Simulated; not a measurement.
# Y3Si2: a trial structure relaxed

Where does Y3Si2 go from the start given, Ga3Ni2 type (P-3m1, No. 164)?

Program: an electronic-structure code. Level of theory: DFT PBE, scalar-relativistic, plane waves, PAW. These are calculated values, not measurements.

**1. Starting point**

Symmetry: P-3m1, No. 164, trigonal system. Conventional cell: a = 4.656 Å, b = 4.656 Å, c = 5.622 Å, α = 90.00°, β = 90.00°, γ = 120.00°. Y (site symmetry -3m) is surrounded by 6 Si at 2.80 Å. Around Y (site symmetry 3m) lie 5 Si at 2.74 to 3.00 Å and 3 Y at 3.03 Å. Around Si (site symmetry 3m) lie 8 Y at 2.74 to 3.00 Å.

Coordinates:

```
CELL_PARAMETERS angstrom
4.65616 0.00000 0.00000
-2.32808 4.03235 0.00000
0.00000 0.00000 5.62188
ATOMIC_POSITIONS crystal
Y 0.00000 0.00000 0.00000
Y 0.33333 0.66667 0.62500
Y 0.66667 0.33333 0.37500
Si 0.33333 0.66667 0.13800
Si 0.66667 0.33333 0.86200
```

**2. Quick check of gap, pressure and forces**

The input, input.yaml:

```yaml
crystal:
  lattice:
    - [4.6561589938, 0.0, 0.0]
    - [-2.3280794969, 4.0323519727, 0.0]
    - [0.0, 0.0, 5.6218825935]
  atoms:
    - { symbol: "Y", position: [0.0, 0.0, 0.0] }
    - { symbol: "Y", position: [0.3333333333, 0.6666666667, 0.625] }
    - { symbol: "Y", position: [0.6666666667, 0.3333333333, 0.375] }
    - { symbol: Si, position: [0.3333333333, 0.6666666667, 0.138] }
    - { symbol: Si, position: [0.6666666667, 0.3333333333, 0.862] }
basis:
  ecutwfc: 420
kpoints:
  mp_grid: { grid: [6, 6, 4] }
hamiltonian:
  xc: pbe
scf:
  occupations: { method: gaussian, width: 0.1 }
  lower_state_search: "off"
output:
  forces: true
  stress: true
  eigenvalues: true
```

Started as:

```bash
> dft run input.yaml --threads 1 --pin off --max-ram 2560MiB --backend cpu --events-out ev --progress --plain --runs-dir out
```

What it wrote (excerpt; [...] marks lines left out):

```text
Warning: RAYON_NUM_THREADS=1 ignored (pool sized by the plan → 1); use --threads N
[...]
Pseudopotentials: kind: paw
Pseudopotential: Y, paw, valence charge 11, recommended cutoff 420 eV (normal), Y.paw
Pseudopotential: Si, paw, valence charge 4, recommended cutoff 420 eV (normal), Si.paw
Functional definition: PBE
[...]
Crystal: 5 atoms, lattice volume = 105.552 Å³
Basis set: ecut = 420 eV, 2077 PW (Γ), exchange–correlation on 64×64×80 points (8 copies of the dense FFT grid, shifted against one another)
Bands: 26, of which v1, the nominal top of the filled ones, is band 21 counted from 1 (20 counted from 0)
Symmetry: 12 space group operations
Space group: P-3m1 (ITA 164), of the structure as read, at distance tolerance 4.7e-5 Å
k-points: 24 of 144
[...]
SCF iter   1: F=—  HF=-12818.819279 eV  |F-HF|=—  |Δ(HF+E_count)|=         —  Δρ=3.73e-3  dr2=4.48e-2  ethr=1.77e-3  ⟨swp⟩=5.6  Hψ=2802  notcnv=0
[...]
SCF iter   7: F=-12818.812508 eV  HF=-12818.812508 eV  |F-HF|=2.73e-10  |Δ(HF+E_count)|=   1.68e-8  Δρ=1.18e-6  dr2=1.31e-9  ethr=2.44e-10  ⟨swp⟩=4.0  Hψ=1883  notcnv=0
[...]
SCF converged after 7 iterations
Free energy (F): -12818.812508 eV
[...]
E sigma→0 (E₀):  -12818.800891 eV
Entropy (-TS):   -0.023234 eV (-4.647 meV/atom)
Fermi energy:    11.856779 eV
[...]
--- Forces (eV/Å), atoms counted from 1 ---
  atom   1  Y     -0.00000000     0.00000000     0.00000000
  atom   2  Y      0.00000000    -0.00000000     1.38381294
  atom   3  Y     -0.00000000     0.00000000    -1.38381294
  atom   4  Si     0.00000000     0.00000000     1.25268652
  atom   5  Si    -0.00000000    -0.00000000    -1.25268652
[...]
--- Stress (GPa, compression-positive) ---
       13.246074       0.000000       0.000000
        0.000000      13.246074      -0.000000
        0.000000       0.000000      15.018515
  P = ⅓ Tr σ = 13.8369 GPa (138.369 kbar)
--- Band table (eV; the first three rows and the last of 24) ---
  k-point 0: bands = ["-30.5527", "-30.3151", "-30.1563", "-10.8701", "-10.8701", "-10.6955", "-10.6123", "-10.4442", "-10.4442", "-10.1666", "-10.1666", "-10.1412", "2.0608", "5.6490", "8.4568", "8.4568", "8.6297", "10.4075", "10.4075", "11.0044", "11.0044", "11.7079", "13.4573", [...]
[...]
```

Run time: 3.6 s. Hardware: 1 thread of Arm Neoverse V2, shared host; peak memory 0.36 GiB.

Read-out: pressure 13.8 GPa, largest force 1.38 eV/Å, gap on this mesh none (metal). With stress or forces this large, a rough relaxation on a coarse mesh goes ahead of the careful one.

**3. Coarse relaxation**

Edit input.yaml of step 2 so:

```diff
@@ -24 +24,6 @@
   eigenvalues: true
+relax:
+  adjacent_minimum: "off"
+  f_tol: 0.04
+  max_steps: 70
+  cell: { stress_tol: 0.4 }
```

Started as:

```bash
> dft run input.yaml --threads 1 --pin off --max-ram 2560MiB --backend cpu --events-out ev --progress --plain --runs-dir out
```

What it wrote:

```text
Warning: RAYON_NUM_THREADS=1 ignored (pool sized by the plan → 1); use --threads N
Engine: dft, aarch64-unknown-linux-gnu
[... 4 set-up lines as earlier in the session ...]
  parameter kappa = 0.804
  parameter beta = 0.06672455060314922
  exchange = pbe_x(kappa = kappa, mu = beta*pi^2/3)
  correlation = pbe_c(beta = beta)
Crystal: 5 atoms, lattice volume = 105.552 Å³
Basis set: ecut = 420 eV, 2077 PW (Γ), exchange–correlation on 64×64×80 points (8 copies of the dense FFT grid, shifted against one another)
Bands: 26, of which v1, the nominal top of the filled ones, is band 21 counted from 1 (20 counted from 0)
[... 2 set-up lines as earlier in the session ...]
k-points: 24 of 144
Non-local potential: Y, projectors of the file, l = 0: 3, l = 1: 2, l = 2: 2, l = 3: 1
Non-local potential: Si, projectors of the file, l = 0: 2, l = 1: 2, l = 2: 2
PAW form: soft (Blöchl's): semilocal exchange-correlation on the pseudo side does not see the compensation charge
PAW one-centre angular grid: Y, 590 points (default); XC on 64 Gauss nodes
PAW one-centre angular grid: Si, 110 points (default); XC on 64 Gauss nodes
Initial density: superposition of atomic densities (neutral atoms: chi_scale 0, normalization atom), corrected by the library's trained network
Initial wavefunctions: pseudopotential atomic-orbital guess
Functional: x = pbe(κ = 0.804, μ = 0.2195149727645171), c = pbe(β = 0.06672455060314922)
SCF iter   1: F=—  HF=-12818.819279 eV  |F-HF|=—  |Δ(HF+E_count)|=         —  Δρ=3.73e-3  dr2=4.48e-2  ethr=1.77e-3  ⟨swp⟩=5.6  Hψ=2802  notcnv=0
preconditioner: auto → Kerker (q_TF=auto, 2.330 Å⁻¹)  [metal: Δε(μ)=0.008 eV  Ē_g=4.804 eV  σ=0.100 eV  W_gap=0.04  n_scr=22 (ndim 8)  ℏωp=14.9 eV  f_vac=0.000  D(μ)=4.67/eV (n_scr^D=40)]
SCF iter   2: F=—  HF=-12818.813043 eV  |F-HF|=—  |Δ(HF+E_count)|=   6.24e-3  Δρ=1.89e-3  dr2=8.07e-3  ethr=1.09e-4  ⟨swp⟩=1.0  Hψ=816  notcnv=0
SCF iter   3: F=—  HF=-12818.812475 eV  |F-HF|=—  |Δ(HF+E_count)|=   5.68e-4  Δρ=5.32e-4  dr2=3.52e-4  ethr=1.97e-5  ⟨swp⟩=2.0  Hψ=743  notcnv=0
SCF iter   4: F=—  HF=-12818.812503 eV  |F-HF|=—  |Δ(HF+E_count)|=   2.80e-5  Δρ=9.82e-5  dr2=1.63e-5  ethr=8.58e-7  ⟨swp⟩=2.4  Hψ=859  notcnv=0
SCF iter   5: F=—  HF=-12818.812508 eV  |F-HF|=—  |Δ(HF+E_count)|=   4.70e-6  Δρ=2.40e-5  dr2=1.22e-6  ethr=3.96e-8  ⟨swp⟩=2.0  Hψ=686  notcnv=0
SCF iter   6: F=—  HF=-12818.812508 eV  |F-HF|=—  |Δ(HF+E_count)|=   7.72e-8  Δρ=6.84e-6  dr2=1.01e-7  ethr=2.44e-10  ⟨swp⟩=7.9  Hψ=2669  notcnv=0
SCF iter   7: F=-12818.812508 eV  HF=-12818.812508 eV  |F-HF|=2.75e-10  |Δ(HF+E_count)|=   1.68e-8  Δρ=1.18e-6  dr2=1.31e-9  ethr=2.44e-10  ⟨swp⟩=4.0  Hψ=1883  notcnv=0
SCF 1 converged in 7 iterations: F = -12818.812508 eV  dr2 = 1.31e-9
relax step   1: F+E_penalty+E_count = -12818.81250756 eV  Δ(F+E_penalty+E_count) = +0.000e0 eV  max|allowed force component| = 1.384e0 eV/Å  Δτ_max = 0.0000 Å  P = +13.837 GPa  Ω = 105.552 Å³  (7 SCF iters, dr2 threshold 1.00e-7 eV, accepted)
Crystal: 5 atoms, lattice volume = 121.053 Å³
Basis set: ecut = 420 eV, 2365 PW (Γ), exchange–correlation on 64×64×80 points (8 copies of the dense FFT grid, shifted against one another)
Initial density: handed on by an earlier stage of this run
Initial wavefunctions: those handed on with the density
iter 1 solved again at ethr=3.61e-4 eV; its pass at ethr=3.10e-3 eV (dr2=1.48e-1 eV) is discarded
SCF iter   1: F=—  HF=-12820.295353 eV  |F-HF|=—  |Δ(HF+E_count)|=         —  Δρ=9.03e-3  dr2=1.51e-1  ethr=3.61e-4  ⟨swp⟩=1.0  Hψ=3584  notcnv=0
preconditioner: auto → Kerker (q_TF=auto, 2.278 Å⁻¹)  [metal: Δε(μ)=0.050 eV  Ē_g=4.592 eV  σ=0.100 eV  W_gap=0.28  n_scr=22 (ndim 8)  ℏωp=13.9 eV  f_vac=0.000  D(μ)=3.41/eV (n_scr^D=22)]
SCF iter   2: F=—  HF=-12820.278169 eV  |F-HF|=—  |Δ(HF+E_count)|=   1.72e-2  Δρ=5.15e-3  dr2=4.46e-2  ethr=3.61e-4  ⟨swp⟩=1.0  Hψ=624  notcnv=0
SCF iter   3: F=—  HF=-12820.271885 eV  |F-HF|=—  |Δ(HF+E_count)|=   6.28e-3  Δρ=5.92e-4  dr2=4.73e-4  ethr=1.09e-4  ⟨swp⟩=2.0  Hψ=807  notcnv=0
SCF iter   4: F=—  HF=-12820.271906 eV  |F-HF|=—  |Δ(HF+E_count)|=   2.12e-5  Δρ=1.31e-4  dr2=3.61e-5  ethr=1.15e-6  ⟨swp⟩=2.2  Hψ=849  notcnv=0
SCF iter   5: F=—  HF=-12820.271903 eV  |F-HF|=—  |Δ(HF+E_count)|=   3.29e-6  Δρ=3.24e-5  dr2=2.81e-6  ethr=8.81e-8  ⟨swp⟩=2.6  Hψ=1050  notcnv=0
SCF iter   6: F=-12820.271902 eV  HF=-12820.271903 eV  |F-HF|=1.11e-7  |Δ(HF+E_count)|=   2.33e-7  Δρ=1.07e-5  dr2=3.56e-7  ethr=1.22e-9  ⟨swp⟩=6.0  Hψ=2700  notcnv=0
SCF 2 converged in 6 iterations: F = -12820.271902 eV  dr2 = 3.56e-7
relax step   2: F+E_penalty+E_count = -12820.27190246 eV  Δ(F+E_penalty+E_count) = -1.459e0 eV  max|allowed force component| = 7.559e-1 eV/Å  Δτ_max = 0.1806 Å  P = +2.302 GPa  Ω = 121.053 Å³  energy of the carried Pulay correction = -1.018e-3 eV  (6 SCF iters, dr2 threshold 5.00e-7 eV, accepted)
Crystal: 5 atoms, lattice volume = 126.246 Å³
Basis set: ecut = 420 eV, 2427 PW (Γ), exchange–correlation on 64×64×80 points (8 copies of the dense FFT grid, shifted against one another)
iter 1 solved again at ethr=1.37e-4 eV; its pass at ethr=3.10e-3 eV (dr2=5.61e-2 eV) is discarded
SCF iter   1: F=—  HF=-12820.545492 eV  |F-HF|=—  |Δ(HF+E_count)|=         —  Δρ=6.21e-3  dr2=5.64e-2  ethr=1.37e-4  ⟨swp⟩=1.0  Hψ=3632  notcnv=0
preconditioner: auto → Kerker (q_TF=auto, 2.262 Å⁻¹)  [metal: Δε(μ)=0.062 eV  Ē_g=4.502 eV  σ=0.100 eV  W_gap=0.33  n_scr=22 (ndim 8)  ℏωp=13.6 eV  f_vac=0.000  D(μ)=3.43/eV (n_scr^D=22)]
SCF iter   2: F=—  HF=-12820.540412 eV  |F-HF|=—  |Δ(HF+E_count)|=   5.08e-3  Δρ=3.69e-3  dr2=2.01e-2  ethr=1.37e-4  ⟨swp⟩=1.0  Hψ=624  notcnv=0
SCF iter   3: F=—  HF=-12820.538082 eV  |F-HF|=—  |Δ(HF+E_count)|=   2.33e-3  Δρ=4.20e-4  dr2=3.83e-4  ethr=4.89e-5  ⟨swp⟩=2.0  Hψ=806  notcnv=0
SCF iter   4: F=—  HF=-12820.538080 eV  |F-HF|=—  |Δ(HF+E_count)|=   1.96e-6  Δρ=1.13e-4  dr2=4.59e-5  ethr=9.35e-7  ⟨swp⟩=2.5  Hψ=921  notcnv=0
SCF iter   5: F=—  HF=-12820.538075 eV  |F-HF|=—  |Δ(HF+E_count)|=   4.66e-6  Δρ=3.90e-5  dr2=5.21e-6  ethr=1.12e-7  ⟨swp⟩=2.1  Hψ=793  notcnv=0
SCF iter   6: F=-12820.538075 eV  HF=-12820.538075 eV  |F-HF|=2.79e-8  |Δ(HF+E_count)|=   2.23e-7  Δρ=9.70e-6  dr2=1.92e-7  ethr=1.22e-9  ⟨swp⟩=4.3  Hψ=2958  notcnv=0
SCF 3 converged in 6 iterations: F = -12820.538075 eV  dr2 = 1.92e-7
relax step   3: F+E_penalty+E_count = -12820.53807524 eV  Δ(F+E_penalty+E_count) = -2.662e-1 eV  max|allowed force component| = 9.539e-2 eV/Å  Δτ_max = 0.1693 Å  P = +0.350 GPa  Ω = 126.246 Å³  energy of the carried Pulay correction = -1.329e-3 eV  (6 SCF iters, dr2 threshold 5.00e-7 eV, accepted)
Crystal: 5 atoms, lattice volume = 126.994 Å³
Basis set: ecut = 420 eV, 2463 PW (Γ), exchange–correlation on 64×64×80 points (8 copies of the dense FFT grid, shifted against one another)
iter 1 solved again at ethr=6.14e-6 eV; its pass at ethr=3.10e-3 eV (dr2=2.52e-3 eV) is discarded
SCF iter   1: F=—  HF=-12820.542575 eV  |F-HF|=—  |Δ(HF+E_count)|=         —  Δρ=8.35e-4  dr2=2.73e-3  ethr=6.14e-6  ⟨swp⟩=2.0  Hψ=3348  notcnv=0
preconditioner: auto → Kerker (q_TF=auto, 2.260 Å⁻¹)  [metal: Δε(μ)=0.061 eV  Ē_g=4.466 eV  σ=0.100 eV  W_gap=0.32  n_scr=22 (ndim 8)  ℏωp=13.6 eV  f_vac=0.000  D(μ)=3.53/eV (n_scr^D=22)]
SCF iter   2: F=—  HF=-12820.542196 eV  |F-HF|=—  |Δ(HF+E_count)|=   3.79e-4  Δρ=4.39e-4  dr2=6.43e-4  ethr=6.14e-6  ⟨swp⟩=1.5  Hψ=645  notcnv=0
SCF iter   3: F=—  HF=-12820.542048 eV  |F-HF|=—  |Δ(HF+E_count)|=   1.48e-4  Δρ=8.51e-5  dr2=2.38e-5  ethr=1.57e-6  ⟨swp⟩=2.0  Hψ=741  notcnv=0
SCF iter   4: F=—  HF=-12820.542050 eV  |F-HF|=—  |Δ(HF+E_count)|=   2.16e-6  Δρ=1.99e-5  dr2=5.77e-7  ethr=5.81e-8  ⟨swp⟩=2.0  Hψ=778  notcnv=0
SCF iter   5: F=-12820.542050 eV  HF=-12820.542050 eV  |F-HF|=1.73e-8  |Δ(HF+E_count)|=   5.16e-8  Δρ=5.88e-6  dr2=5.81e-8  ethr=1.22e-9  ⟨swp⟩=5.3  Hψ=2649  notcnv=0
SCF 4 converged in 5 iterations: F = -12820.542050 eV  dr2 = 5.81e-8
relax step   4: F+E_penalty+E_count = -12820.54205011 eV  Δ(F+E_penalty+E_count) = -3.975e-3 eV  max|allowed force component| = 1.772e-2 eV/Å  Δτ_max = 0.0129 Å  P = +0.054 GPa  Ω = 126.994 Å³  energy of the carried Pulay correction = -1.372e-3 eV  (5 SCF iters, dr2 threshold 5.00e-7 eV, accepted)
Basis set: ecut = 420 eV, 2463 PW (Γ), exchange–correlation on 72×72×90 points (8 copies of the dense FFT grid, shifted against one another)
Initial wavefunctions: pseudopotential atomic-orbital guess (no wavefunctions were taken with the density)
iter 1 solved again at ethr=6.93e-8 eV; its pass at ethr=3.10e-3 eV (dr2=2.84e-5 eV) is discarded
SCF iter   1: F=—  HF=-12820.545143 eV  |F-HF|=—  |Δ(HF+E_count)|=         —  Δρ=1.09e-4  dr2=1.59e-6  ethr=6.93e-8  ⟨swp⟩=3.5  Hψ=4645  notcnv=0
preconditioner: auto → Kerker (q_TF=auto, 2.260 Å⁻¹)  [metal: Δε(μ)=0.054 eV  Ē_g=4.465 eV  σ=0.100 eV  W_gap=0.29  n_scr=22 (ndim 8)  ℏωp=13.6 eV  f_vac=0.000  D(μ)=3.53/eV (n_scr^D=22)]
SCF iter   2: F=—  HF=-12820.545157 eV  |F-HF|=—  |Δ(HF+E_count)|=   1.34e-5  Δρ=5.82e-5  dr2=4.52e-7  ethr=3.88e-9  ⟨swp⟩=2.0  Hψ=822  notcnv=0
SCF iter   3: F=—  HF=-12820.545165 eV  |F-HF|=—  |Δ(HF+E_count)|=   7.99e-6  Δρ=1.82e-6  dr2=4.10e-9  ethr=1.10e-9  ⟨swp⟩=2.0  Hψ=834  notcnv=0
SCF iter   4: F=-12820.545165 eV  HF=-12820.545165 eV  |F-HF|=2.66e-10  |Δ(HF+E_count)|=   2.69e-9  Δρ=7.38e-7  dr2=1.25e-9  ethr=7.80e-12  ⟨swp⟩=5.1  Hψ=2298  notcnv=0
SCF 5 converged in 4 iterations: F = -12820.545165 eV  dr2 = 1.25e-9
relax step   5: F+E_penalty+E_count = -12820.54516452 eV  Δ(F+E_penalty+E_count) = -3.114e-3 eV  max|allowed force component| = 1.770e-2 eV/Å  Δτ_max = 0.0000 Å  P = +0.085 GPa  Ω = 126.994 Å³  stress off target by 3.38e-1 GPa  SCF on the basis re-selected at this cell (its energy is not comparable with the rows above)  (4 SCF iters)
basis re-selected at this cell: Δ(F+E_penalty+E_count) = -3.114e-3 eV, ΔP = +0.031 GPa vs the last step (what re-selecting the basis moved, of the pressure what is left beyond the Pulay correction that the steps carried, after the strain that the cell walked since its last selection, with what the two solves' SCF thresholds leave and, on support functions, any second-order correction that the steps lacked; it is no measure of the basis error at this ecutwfc). The dense FFT grid was sized anew with the basis: this SCF ran on 36×36×45 points, the steps before it on 32×32×40, so part of this shift can come from that change (see relax.cell in the input reference). This SCF's stress stands 3.38e-1 GPa from its target on what of the cell is left free (relax.cell.stress_tol is 4.00e-1 GPa) and its largest allowed force component is 1.77e-2 eV/Å (relax.f_tol is 4.00e-2 eV/Å): within both
SCF converged after 4 iterations
Free energy (F): -12820.545165 eV
Harris-Foulkes:  -12820.545165 eV  (|F-HF|=2.66e-10)
Internal energy: -12820.527539 eV  (E = F + TS)
E sigma→0 (E₀):  -12820.536352 eV
Entropy (-TS):   -0.017625 eV (-3.525 meV/atom)
Fermi energy:    9.466314 eV
--- Per-component energies (eV) ---
  E_band       = -330.674722
  E_kinetic    = 996.987007
  E_local      = -1954.047796  (includes V_loc(G=0)·N_el)
  E_nonlocal   = 201.275426
  E_hartree    = 641.079633
  E_xc         = -631.801911
  E_vxc        = -692.658438  (∫ρ·V_xc dr)
  E_paw        = -9501.424571  (= ΣΔE_a)
  E_vpaw       = -164.389521  (= ΣTr[D̂ρ^β])
  E_aug_tail   = 0.000022  (compensation charges beyond the density's cutoff)
  E_ewald      = -2572.595348
  E_smearing   = -0.017625  (= −TS)
  E_closure    = -0.000000  (closes the sum)
  Σ components = -12820.545165   (vs F -12820.545165, Δ=0.00e0)
--- Forces (eV/Å), atoms counted from 1 ---
  atom   1  Y      0.00000000    -0.00000000     0.00000000
  atom   2  Y      0.00000000    -0.00000000     0.00794818
  atom   3  Y     -0.00000000     0.00000000    -0.00794818
  atom   4  Si     0.00000000    -0.00000000    -0.01769608
  atom   5  Si    -0.00000000     0.00000000     0.01769608
  max |Σ_I F_I| component: 9.25e-18 eV/Å
--- Stress (GPa, compression-positive) ---
       -0.041665       0.000000      -0.000000
        0.000000      -0.041665       0.000000
       -0.000000       0.000000       0.337847
  P = ⅓ Tr σ = 0.0848 GPa (0.848 kbar)
--- Band table (eV; the first three rows and the last of 24) ---
  k-point 0: bands = ["-33.3439", "-33.1485", "-33.1249", "-13.4442", "-13.4090", "-13.4090", "-13.2575", "-13.2453", "-13.2453", "-13.0749", "-13.0749", "-13.0619", "0.8594", "2.7802", "6.5499", "6.8919", "6.8919", "8.0378", "8.0378", "8.8055", "8.8055", "10.1723", "10.5156", "11.5803", "11.9476", "11.9476"]
  k-point 1: bands = ["-33.3433", "-33.1530", "-33.1211", "-13.4485", "-13.4204", "-13.4204", "-13.2309", "-13.2136", "-13.2136", "-13.0953", "-13.0953", "-13.0883", "1.0850", "2.6492", "6.4123", "6.7109", "6.7109", "8.1058", "8.1058", "8.9376", "9.1093", "9.1093", "10.5547", "11.3705", "11.3705", "12.3597"]
  k-point 2: bands = ["-33.3426", "-33.1567", "-33.1181", "-13.4524", "-13.4298", "-13.4298", "-13.1867", "-13.1597", "-13.1597", "-13.1399", "-13.1399", "-13.1327", "1.4131", "2.3904", "6.4366", "6.5709", "6.5709", "8.0203", "8.1452", "8.1452", "9.3999", "9.3999", "11.1637", "11.3497", "11.3497", "11.5075"]
  k-point 23: bands = ["-33.3346", "-33.1405", "-33.1405", "-13.5223", "-13.5214", "-13.5214", "-13.1472", "-13.1360", "-13.1360", "-13.1302", "-13.0969", "-13.0969", "2.5236", "2.5236", "6.1925", "6.1925", "6.3276", "8.1061", "8.2955", "8.2955", "10.2249", "10.2659", "10.3245", "10.3245", "10.5836", "11.9144"]
--- Relaxed structure (4 steps of the walk, 4 accepted, 1 SCFs on fresh bases) ---
  F+E_penalty+E_count = -12820.54516452 eV   max|allowed force component| = 1.770e-2 eV/Å   (the final SCF, on the basis selected at the relaxed cell)
  cell:  # Å, volume = 126.9936 Å³
    - [4.916550208613409, -2.656482672373285e-33, 4.652139857353996e-17]
    - [-2.4582751043067046, 4.257857379640893, -2.3260699286769983e-17]
    - [5.61702985687984e-17, -7.484068306754174e-33, 6.066389822038751]
  atoms:
    - { symbol: Y, position: [-1.85017803347743e-34, 6.368260037577999e-36, 6.171325875721731e-20] }
    - { symbol: Y, position: [0.3333333333333333, 0.6666666666666666, 0.682607150250942] }
    - { symbol: Y, position: [0.6666666666666666, 0.3333333333333333, 0.3173928497490579] }
    - { symbol: Si, position: [0.3333333333333333, 0.6666666666666666, 0.2018000596263505] }
    - { symbol: Si, position: [0.6666666666666666, 0.3333333333333333, 0.7981999403736495] }
```

It took 20 s on 1 thread of Arm Neoverse V2, shared host; peak memory 0.39 GiB.

The steps of the relaxation:

```csv
step,E - E(step 1) (eV/cell),largest force component (eV/Å),pressure (GPa),volume (Å³)
1,0.0000,1.3838,13.84,105.55
2,-1.4594,0.7559,2.30,121.05
3,-1.7256,0.0954,0.35,126.25
4,-1.7295,0.0177,0.05,126.99
5,-1.7327,0.0177,0.08,126.99
```

Step 1 is the start. Step 5 repeats the geometry before it on a plane-wave basis chosen anew for that cell, so its energy need not be comparable with the rows above.

|  | before | after | change |
| --- | --- | --- | --- |
| a (Å) | 4.656 | 4.917 | +5.6 % |
| b (Å) | 4.656 | 4.917 | +5.6 % |
| c (Å) | 5.622 | 6.066 | +7.9 % |
| volume (Å³/atom) | 21.11 | 25.40 | +20.3 % |
| shortest distance (Å) | 2.738 | 2.917 | +6.5 % |
| space group (0.01 Å) | P-3m1 | P-3m1 | same |

Forces and stress were held to the start's 12 operations: a distortion of lower symmetry was not tested.

[end of part 1 of 2]
